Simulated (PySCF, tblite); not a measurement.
# C₇H₅ClO₂: Lewis adducts, part 2 of 3

tblite 0.8.0 and PySCF 2.14.0. Atoms count from 0.

### 9 Single point (C7H6ClO2−): wB97X-D3(BJ)/ma-def2-SVP

Geometry: PBE0-D3(BJ)/ma-def2-SVP.

What the job is given:

```
{"job": {"kind": "sp", "xc": "wB97X", "basis": "ma-def2-SVP", "d3": "d3bj", "grid": 2}, "charge": -1, "multiplicity": 1}
O      2.349576    -1.212307    -1.316642
C      2.123849    -0.190525    -0.547184
O      2.760140    -0.340383     0.777754
C      0.614092     0.040274    -0.237283
C     -0.283257    -0.945305    -0.656577
C     -1.653402    -0.842128    -0.431186
C     -2.166851     0.283654     0.218516
C     -1.298729     1.292268     0.633533
C      0.071493     1.155059     0.399659
Cl     1.110484     2.464732     0.939955
H      3.057379    -1.255084     0.687127
H      0.187330    -1.786206    -1.180362
H     -2.328984    -1.634364    -0.769109
H     -3.241242     0.384918     0.398700
H     -1.673614     2.185758     1.138263
H      2.514141     0.801519    -0.915480
```

The log of the run:

```text
coarse grid: 15120 points
cycle   1  E = -880.3990681563  dE =  2.010e+00  |g| = 1.052e+00  |ddm| = 9.756e+00
cycle   2  E = -880.3056577176  dE =  9.341e-02  |g| = 1.328e+00  |ddm| = 3.347e+01
cycle   3  E = -880.6427064223  dE = -3.370e-01  |g| = 1.390e-01  |ddm| = 2.737e+01
cycle   4  E = -880.6458224823  dE = -3.116e-03  |g| = 7.759e-02  |ddm| = 8.581e-01
cycle   5  E = -880.6470536970  dE = -1.231e-03  |g| = 1.468e-02  |ddm| = 6.341e-01
cycle   6  E = -880.6471167707  dE = -6.307e-05  |g| = 3.969e-03  |ddm| = 1.788e-01
cycle   7  E = -880.6471240487  dE = -7.278e-06  |g| = 1.141e-03  |ddm| = 6.226e-02
final grid: 144856 points
cycle   8  E = -880.7626021002  dE = -2.748e-05  |g| = 6.903e-03  |ddm| = 1.491e-01
cycle   9  E = -880.7626013730  dE =  7.271e-07  |g| = 7.515e-03  |ddm| = 5.980e-02
cycle  10  E = -880.7626114220  dE = -1.005e-05  |g| = 4.309e-04  |ddm| = 4.075e-02
cycle  11  E = -880.7626114772  dE = -5.522e-08  |g| = 2.421e-04  |ddm| = 3.302e-03
cycle  12  E = -880.7626114964  dE = -1.920e-08  |g| = 1.169e-04  |ddm| = 4.128e-03
cycle  13  E = -880.7626115010  dE = -4.570e-09  |g| = 2.722e-05  |ddm| = 1.007e-03
converged SCF energy = -880.7626115010
```

Run time: 30 s. Hardware: 1 thread of Arm Neoverse V1, shared host; peak memory 1 GiB.

### 10 Single point (C7H6ClO2−): wB97X-D3(BJ)/ma-def2-SVP in dichloromethane

Geometry: PBE0-D3(BJ)/ma-def2-SVP.

The job, as its differences from that of step 9:

```diff
@@ -1,2 +1,2 @@
-{"job": {"kind": "sp", "xc": "wB97X", "basis": "ma-def2-SVP", "d3": "d3bj", "grid": 2}, "charge": -1, "multiplicity": 1}
+{"job": {"kind": "sp", "xc": "wB97X", "basis": "ma-def2-SVP", "d3": "d3bj", "grid": 2, "solvent": "dichloromethane"}, "charge": -1, "multiplicity": 1}
 O      2.349576    -1.212307    -1.316642
```

The log of the run:

```text
final grid: 144856 points
cycle   1  E = -880.8485863798  dE = -3.732e-03  |g| = 4.383e-02  |ddm| = 4.729e+00
cycle   2  E = -880.8489545101  dE = -3.681e-04  |g| = 3.652e-02  |ddm| = 9.419e-01
cycle   3  E = -880.8492915552  dE = -3.370e-04  |g| = 7.119e-03  |ddm| = 2.210e-01
cycle   4  E = -880.8493199341  dE = -2.838e-05  |g| = 3.594e-03  |ddm| = 1.750e-01
cycle   5  E = -880.8493240807  dE = -4.147e-06  |g| = 9.729e-04  |ddm| = 4.714e-02
cycle   6  E = -880.8493244598  dE = -3.791e-07  |g| = 3.143e-04  |ddm| = 9.607e-03
cycle   7  E = -880.8493245172  dE = -5.740e-08  |g| = 1.042e-04  |ddm| = 6.078e-03
cycle   8  E = -880.8493245249  dE = -7.741e-09  |g| = 3.944e-05  |ddm| = 1.795e-03
converged SCF energy = -880.8493245249
```

It took 22 s on 1 thread of Arm Neoverse V1, shared host; peak memory 1.3 GiB.

### 11 Single point (C7H5ClO2): wB97X-D3(BJ)/ma-def2-SVP in dichloromethane

Geometry: PBE0-D3(BJ)/ma-def2-SVP.

What the job is given:

```
{"job": {"kind": "sp", "xc": "wB97X", "basis": "ma-def2-SVP", "d3": "d3bj", "grid": 2, "solvent": "dichloromethane"}, "charge": 0, "multiplicity": 1}
O      2.338461    -1.473750    -0.960554
C      2.000998    -0.600851    -0.196460
O      2.873537     0.016919     0.599095
C      0.582522    -0.154825    -0.057626
C     -0.353875    -0.970975    -0.713252
C     -1.713701    -0.700229    -0.674815
C     -2.168899     0.417705     0.023860
C     -1.264485     1.250798     0.672580
C      0.104056     0.971728     0.637733
Cl     1.130260     2.100471     1.459497
H      3.743105    -0.362926     0.402269
H      0.034714    -1.834233    -1.256750
H     -2.417209    -1.357234    -1.189732
H     -3.235710     0.649858     0.064037
H     -1.607000     2.134379     1.212940
```

The log of the run:

```text
final grid: 139480 points
cycle   1  E = -880.1545650200  dE = -8.534e-04  |g| = 2.131e-02  |ddm| = 8.808e-01
cycle   2  E = -880.1546218632  dE = -5.684e-05  |g| = 2.007e-02  |ddm| = 2.438e-01
cycle   3  E = -880.1546987378  dE = -7.687e-05  |g| = 4.451e-03  |ddm| = 4.756e-02
cycle   4  E = -880.1547053466  dE = -6.609e-06  |g| = 1.840e-03  |ddm| = 3.798e-02
cycle   5  E = -880.1547066112  dE = -1.265e-06  |g| = 5.027e-04  |ddm| = 1.387e-02
cycle   6  E = -880.1547067254  dE = -1.142e-07  |g| = 1.451e-04  |ddm| = 2.517e-03
cycle   7  E = -880.1547067410  dE = -1.565e-08  |g| = 6.399e-05  |ddm| = 2.002e-03
cycle   8  E = -880.1547067433  dE = -2.328e-09  |g| = 2.232e-05  |ddm| = 6.014e-04
converged SCF energy = -880.1547067433
```

Wall time 20 s (1 thread of Arm Neoverse V1, shared host); peak memory 1.2 GiB.

### 12 Relaxing the molecule with GFN2-xTB

This step treats C₈H₈ClO₂−, `C[C@]([O-])(O)c1ccccc1Cl`.

What the job is given:

```
{"job": {"kind": "relax", "xc": "GFN2-xTB", "basis": "xTB"}, "charge": -1, "multiplicity": 1}
O      2.354700    -1.479900    -0.965800
C      1.990300    -0.592200    -0.219500
O      2.891000     0.009300     0.602300
C      0.580000    -0.140200    -0.078200
C     -0.357100    -0.974800    -0.701900
C     -1.724700    -0.702000    -0.683600
C     -2.168500     0.423500     0.012900
C     -1.253000     1.259800     0.677600
C      0.113100     0.964900     0.636500
Cl     1.120900     2.097800     1.464800
H      3.736200    -0.366900     0.395400
H      0.026300    -1.840900    -1.256900
H     -2.428400    -1.354900    -1.173100
H     -3.228300     0.647900     0.055200
H     -1.614500     2.151300     1.213400
C      1.860500    -1.780300     0.792200
H      1.953700    -2.738800     0.223400
H      2.664200    -1.753700     1.538700
H      0.877000    -1.745700     1.290100
```

The log of the run:

```text
step      E/eV     max force
  0    -922.95744   13.268
  1    -925.28371    6.180
  2    -926.15052    3.470
  3    -926.63951    2.034
  4    -926.81725    1.736
  5    -926.93005    1.540
  6    -927.05323    0.714
  7    -927.07666    0.623
  8    -927.11161    0.294
  9    -927.11869    0.287
 10    -927.12815    0.244
 11    -927.13553    0.298
 12    -927.14620    0.366
 13    -927.15586    0.282
 14    -927.16384    0.198
 15    -927.16976    0.237
 16    -927.17593    0.248
 17    -927.18305    0.253
 18    -927.19124    0.326
 19    -927.20007    0.288
 20    -927.20641    0.515
 21    -927.21104    0.340
 22    -927.21579    0.152
 23    -927.21861    0.166
 24    -927.22077    0.143
 25    -927.22307    0.138
 26    -927.22530    0.103
 27    -927.22813    0.186
 28    -927.23051    0.247
 29    -927.23503    0.203
 30    -927.24009    0.142
 31    -927.24416    0.139
 32    -927.24768    0.128
 33    -927.25144    0.126
 34    -927.25449    0.121
 35    -927.25713    0.144
 36    -927.26006    0.146
 37    -927.26360    0.154
 38    -927.26636    0.240
 39    -927.26392    0.507
 40    -927.26961    0.096
 41    -927.27061    0.110
 42    -927.27335    0.185
 43    -927.27508    0.164
 44    -927.27809    0.152
 45    -927.28114    0.162
 46    -927.28522    0.179
 47    -927.28986    0.154
 48    -927.29322    0.301
 49    -927.29682    0.278
 50    -927.30211    0.165
 51    -927.30704    0.175
 52    -927.31065    0.160
 53    -927.31424    0.145
 54    -927.31764    0.213
 55    -927.32112    0.162
 56    -927.32565    0.147
 57    -927.32988    0.117
 58    -927.33149    0.105
 59    -927.33359    0.088
 60    -927.33580    0.102
 61    -927.33861    0.148
 62    -927.34194    0.173
 63    -927.34477    0.127
 64    -927.34783    0.102
 65    -927.34989    0.119
 66    -927.35390    0.144
 67    -927.35743    0.136
 68    -927.35989    0.209
 69    -927.36344    0.147
 70    -927.36588    0.123
 71    -927.36793    0.100
 72    -927.36968    0.087
 73    -927.37158    0.099
 74    -927.37335    0.093
 75    -927.37496    0.116
 76    -927.37641    0.094
 77    -927.37785    0.126
 78    -927.37973    0.117
 79    -927.38215    0.109
 80    -927.38538    0.108
 81    -927.38735    0.131
 82    -927.39042    0.133
 83    -927.39331    0.154
 84    -927.39417    0.448
 85    -927.39760    0.087
 86    -927.39878    0.064
 87    -927.40040    0.107
 88    -927.40104    0.075
 89    -927.40207    0.053
 90    -927.40258    0.050
 91    -927.40316    0.047
 92    -927.40360    0.044
 93    -927.40409    0.053
 94    -927.40481    0.063
 95    -927.40604    0.100
 96    -927.40770    0.121
 97    -927.40919    0.101
 98    -927.41019    0.109
 99    -927.41093    0.060
100    -927.41174    0.054
101    -927.41252    0.054
102    -927.41306    0.051
103    -927.41341    0.034
104    -927.41371    0.035
105    -927.41398    0.030
106    -927.41416    0.026
107    -927.41427    0.023
108    -927.41435    0.021
109    -927.41445    0.019
110    -927.41453    0.014
111    -927.41460    0.018
112    -927.41465    0.019
113    -927.41470    0.014
114    -927.41475    0.014
115    -927.41478    0.014
116    -927.41480    0.012
117    -927.41482    0.013
118    -927.41484    0.019
119    -927.41485    0.022
120    -927.41487    0.022
121    -927.41488    0.017
122    -927.41490    0.012
123    -927.41492    0.009
```

Relaxation path: (not every step is listed)

```
step  energy from step 0 (eV)  largest force (eV/Å)
   0                   0.0000               13.2680
   1                  -2.3263                6.1796
   2                  -3.1931                3.4698
   3                  -3.6821                2.0339
   4                  -3.8598                1.7359
   5                  -3.9726                1.5404
   6                  -4.0958                0.7144
   7                  -4.1192                0.6227
   8                  -4.1542                0.2942
  19                  -4.2426                0.2878
  30                  -4.2826                0.1420
  41                  -4.3132                0.1103
  52                  -4.3532                0.1600
  63                  -4.3873                0.1273
  74                  -4.4159                0.0934
  85                  -4.4402                0.0870
  96                  -4.4503                0.1212
 107                  -4.4568                0.0230
 118                  -4.4574                0.0192
 119                  -4.4574                0.0220
 120                  -4.4574                0.0223
 121                  -4.4574                0.0170
 122                  -4.4575                0.0116
 123                  -4.4575                0.0095
```

Close pairs (by a distance rule), those that changed most:

```
   bond  before (Å)  after (Å)  change (Å)
  C1–O2       1.360      1.490      +0.131
  C1–C3       1.488      1.573      +0.085
  O0–C1       1.216      1.282      +0.066
C15–H16       1.118      1.089      -0.029
  C6–C7       1.407      1.383      -0.024
 C7–H14       1.101      1.081      -0.020
C15–H18       1.103      1.087      -0.016
 C4–H11       1.098      1.082      -0.016
```

The end geometry stands in the next job.

### 13 Harmonic vibrations with GFN2-xTB

What the job is given:

```
{"job": {"kind": "ir", "xc": "GFN2-xTB", "basis": "xTB"}, "charge": -1, "multiplicity": 1}
O      2.211760    -1.600962    -1.111718
C      1.939743    -0.958088    -0.036327
O      2.845677     0.208824     0.161198
C      0.489667    -0.349995    -0.011904
C     -0.395359    -0.876248    -0.944350
C     -1.710117    -0.463439    -1.025062
C     -2.171621     0.518199    -0.163067
C     -1.311376     1.069216     0.769006
C      0.001806     0.626827     0.840988
Cl     1.004836     1.366055     2.043434
H      3.419843     0.157137    -0.609719
H      0.025873    -1.616598    -1.611834
H     -2.376931    -0.898013    -1.759436
H     -3.197713     0.859817    -0.215038
H     -1.650397     1.842353     1.443957
C      2.043633    -1.795602     1.290633
H      1.278549    -2.570596     1.276171
H      3.024947    -2.264656     1.315707
H      1.920485    -1.169897     2.170840
```

The log of the run:

```text
mode    cm-1     km/mol
  1      56.9      2.14
  2      86.4      0.87
  3     144.0      0.43
  4     160.0      0.23
  5     174.6      0.29
  6     241.7     65.57
  7     262.9     26.74
  8     270.9      1.09
  9     298.3      3.89
 10     356.5      2.80
 11     410.6      2.91
 12     419.2      0.60
 13     463.1      7.33
 14     493.7     12.04
 15     545.2      4.38
 16     575.4     14.52
 17     645.9     16.39
 18     682.9      1.46
 19     713.2      3.50
 20     765.4    146.92
 21     770.9     41.33
 22     871.1     22.22
 23     882.2     58.47
 24     903.5      6.29
 25     926.6      2.09
 26     985.0     16.21
 27    1014.4     81.71
 28    1046.7    166.79
 29    1077.0      5.11
 30    1112.7     24.09
 31    1128.0     10.84
 32    1161.6      4.01
 33    1174.9      3.72
 34    1225.6      1.12
 35    1326.4      7.00
 36    1341.5      7.94
 37    1363.5    449.39
 38    1414.8     23.80
 39    1438.1      5.62
 40    1481.9      5.33
 41    1498.8      2.85
 42    1571.5     30.78
 43    1582.5      6.89
 44    2998.4     59.52
 45    3014.9     79.20
 46    3016.9     55.04
 47    3031.0     33.14
 48    3044.8    146.58
 49    3059.6     25.13
 50    3069.0     56.89
 51    3570.7      4.32
ZPE 358.111  H(298)-E 389.432  G(298)-E 263.663 kJ/mol  S 421.83 J/(mol K)
```

Which atoms move in the most intense modes:

```
cm⁻¹  km/mol                                  atoms
 242    65.6                      H10 70 %, O2 14 %
 765   146.9             C1 44 %, O2 19 %, H16 12 %
1014    81.7  H18 25 %, H16 24 %, C1 20 %, C15 18 %
1047   166.8            C1 27 %, H17 27 %, C15 14 %
1364   449.4             C1 54 %, O0 26 %, H10 12 %
2998    59.5                               H16 92 %
3015    79.2                     H18 64 %, H17 26 %
3045   146.6                     H13 47 %, H12 34 %
```

### 14 Optimising the geometry at PBE0-D3(BJ)/ma-def2-SVP

This step treats C₈H₈ClO₂−, `C[C@]([O-])(O)c1ccccc1Cl`.

The job, as its differences from that of step 13:

```diff
@@ -1,2 +1,2 @@
-{"job": {"kind": "ir", "xc": "GFN2-xTB", "basis": "xTB"}, "charge": -1, "multiplicity": 1}
+{"job": {"xc": "PBE0", "basis": "ma-def2-SVP", "d3": "d3bj", "grid": 1, "kind": "geom"}, "charge": -1, "multiplicity": 1}
 O      2.211760    -1.600962    -1.111718
```

The log of the run:

```text
step   0  E = -919.23084111  max force = 0.019118
step   1  E = -919.23497684  max force = 0.002971
step   2  E = -919.23512475  max force = 0.001031
step   3  E = -919.23511086  max force = 0.003014
step   4  E = -919.23517398  max force = 0.000268
step   5  E = -919.23518090  max force = 0.000161
optimisation converged
```

Wall time 4.1 min (1 thread of Arm Neoverse V1, shared host); peak memory 1.3 GiB.

The steps of the relaxation:

```
step  energy from step 0 (eV)  largest force component (eV/Å)
   0                   0.0000                          0.9831
   1                  -0.1125                          0.1528
   2                  -0.1166                          0.0530
   3                  -0.1162                          0.1550
   4                  -0.1179                          0.0138
   5                  -0.1181                          0.0083
```

Close pairs (by a distance rule), those that changed most:

```
   bond  before (Å)  after (Å)  change (Å)
 C1–C15       1.573      1.545      -0.027
 C8–Cl9       1.732      1.757      +0.025
  O0–C1       1.282      1.305      +0.022
  C1–O2       1.490      1.473      -0.018
 C4–H11       1.082      1.097      +0.014
C15–H18       1.087      1.101      +0.014
C15–H17       1.088      1.101      +0.013
C15–H16       1.089      1.102      +0.012
```

The next job starts from the end point, and lists it.

```
                         at the end point                value
  point group (found at 0.08 Å tolerance)                   C1
rotational constants (GHz, main isotopes)  1.262, 0.947, 0.608
```

### 15 Single point (C₈H₈ClO₂−): wB97X-D3(BJ)/ma-def2-SVP

Geometry: PBE0-D3(BJ)/ma-def2-SVP.

What the job is given:

```
{"job": {"kind": "sp", "xc": "wB97X", "basis": "ma-def2-SVP", "d3": "d3bj", "grid": 2}, "charge": -1, "multiplicity": 1}
O      2.130826    -1.707123    -1.068744
C      1.930392    -0.983254    -0.002102
O      2.834049     0.179285     0.024994
C      0.478139    -0.367826     0.027360
C     -0.402758    -0.856060    -0.944474
C     -1.720808    -0.420675    -1.050605
C     -2.203250     0.544936    -0.165085
C     -1.353512     1.057230     0.812235
C     -0.035896     0.596089     0.898885
Cl     0.939256     1.315125     2.171233
H      3.206995     0.084134    -0.860468
H      0.050784    -1.594649    -1.616189
H     -2.374738    -0.830924    -1.826495
H     -3.234345     0.904676    -0.231847
H     -1.700593     1.819009     1.514060
C      2.166375    -1.750255     1.318251
H      1.444981    -2.580193     1.384087
H      3.182281    -2.170965     1.265274
H      2.081806    -1.119685     2.216652
```

The log of the run:

```text
coarse grid: 17448 points
cycle   1  E = -919.7004019024  dE =  2.149e+00  |g| = 1.071e+00  |ddm| = 1.009e+01
cycle   2  E = -919.6092630142  dE =  9.114e-02  |g| = 1.342e+00  |ddm| = 1.961e+01
cycle   3  E = -919.9533362798  dE = -3.441e-01  |g| = 1.465e-01  |ddm| = 1.540e+01
cycle   4  E = -919.9568864388  dE = -3.550e-03  |g| = 7.761e-02  |ddm| = 8.636e-01
cycle   5  E = -919.9581199632  dE = -1.234e-03  |g| = 1.630e-02  |ddm| = 4.764e-01
cycle   6  E = -919.9581913525  dE = -7.139e-05  |g| = 4.201e-03  |ddm| = 1.513e-01
cycle   7  E = -919.9581994589  dE = -8.106e-06  |g| = 1.128e-03  |ddm| = 6.202e-02
final grid: 166808 points
cycle   8  E = -920.0784636753  dE = -3.192e-05  |g| = 6.923e-03  |ddm| = 1.875e-01
cycle   9  E = -920.0784628958  dE =  7.794e-07  |g| = 7.549e-03  |ddm| = 5.470e-02
cycle  10  E = -920.0784730959  dE = -1.020e-05  |g| = 4.778e-04  |ddm| = 2.934e-02
cycle  11  E = -920.0784731596  dE = -6.371e-08  |g| = 2.766e-04  |ddm| = 3.195e-03
cycle  12  E = -920.0784731839  dE = -2.427e-08  |g| = 1.175e-04  |ddm| = 2.050e-03
cycle  13  E = -920.0784731890  dE = -5.120e-09  |g| = 2.964e-05  |ddm| = 7.796e-04
converged SCF energy = -920.0784731890
```

Run time: 34 s. Hardware: 1 thread of Arm Neoverse V1, shared host; peak memory 1.1 GiB.

### 16 Single point (C₈H₈ClO₂−): wB97X-D3(BJ)/ma-def2-SVP in dichloromethane

Geometry: PBE0-D3(BJ)/ma-def2-SVP.

The job, as its differences from that of step 15:

```diff
@@ -1,2 +1,2 @@
-{"job": {"kind": "sp", "xc": "wB97X", "basis": "ma-def2-SVP", "d3": "d3bj", "grid": 2}, "charge": -1, "multiplicity": 1}
+{"job": {"kind": "sp", "xc": "wB97X", "basis": "ma-def2-SVP", "d3": "d3bj", "grid": 2, "solvent": "dichloromethane"}, "charge": -1, "multiplicity": 1}
 O      2.130826    -1.707123    -1.068744
```

The log of the run:

```text
final grid: 166808 points
cycle   1  E = -920.1618712668  dE = -3.673e-03  |g| = 4.332e-02  |ddm| = 3.677e+00
cycle   2  E = -920.1622105125  dE = -3.392e-04  |g| = 3.694e-02  |ddm| = 7.371e-01
cycle   3  E = -920.1625485680  dE = -3.381e-04  |g| = 6.698e-03  |ddm| = 1.550e-01
cycle   4  E = -920.1625735664  dE = -2.500e-05  |g| = 3.406e-03  |ddm| = 1.070e-01
cycle   5  E = -920.1625773856  dE = -3.819e-06  |g| = 9.830e-04  |ddm| = 2.903e-02
cycle   6  E = -920.1625777363  dE = -3.506e-07  |g| = 3.260e-04  |ddm| = 8.112e-03
cycle   7  E = -920.1625777882  dE = -5.195e-08  |g| = 9.496e-05  |ddm| = 5.068e-03
cycle   8  E = -920.1625777956  dE = -7.364e-09  |g| = 3.857e-05  |ddm| = 1.933e-03
converged SCF energy = -920.1625777956
```

It took 31 s on 1 thread of Arm Neoverse V1, shared host; peak memory 1.5 GiB.

### 17 Single point (CH3−): wB97X-D3(BJ)/ma-def2-SVP in dichloromethane

Geometry: PBE0-D3(BJ)/ma-def2-SVP.

What the job is given:

```
{"job": {"kind": "sp", "xc": "wB97X", "basis": "ma-def2-SVP", "d3": "d3bj", "grid": 2, "solvent": "dichloromethane"}, "charge": -1, "multiplicity": 1}
C      0.132473    -0.101303     0.226832
H      0.872309    -0.010293    -0.598983
H     -0.683927    -0.781647    -0.101811
H     -0.300412     0.903247     0.428426
```

The log of the run:

```text
final grid: 27328 points
cycle   1  E = -39.9322815961  dE = -2.580e-03  |g| = 3.734e-02  |ddm| = 2.533e-01
cycle   2  E = -39.9326501904  dE = -3.686e-04  |g| = 2.649e-02  |ddm| = 8.867e-02
cycle   3  E = -39.9328949759  dE = -2.448e-04  |g| = 5.641e-03  |ddm| = 3.165e-02
cycle   4  E = -39.9329491178  dE = -5.414e-05  |g| = 1.644e-03  |ddm| = 3.786e-02
cycle   5  E = -39.9329577283  dE = -8.611e-06  |g| = 3.713e-04  |ddm| = 1.754e-02
cycle   6  E = -39.9329580287  dE = -3.004e-07  |g| = 8.903e-05  |ddm| = 3.298e-03
cycle   7  E = -39.9329580415  dE = -1.277e-08  |g| = 1.698e-05  |ddm| = 5.828e-04
cycle   8  E = -39.9329580418  dE = -3.266e-10  |g| = 1.801e-06  |ddm| = 7.586e-05
converged SCF energy = -39.9329580418
```

Wall time 0.31 s (1 thread of Arm Neoverse V1, shared host).

[end of part 2 of 3]
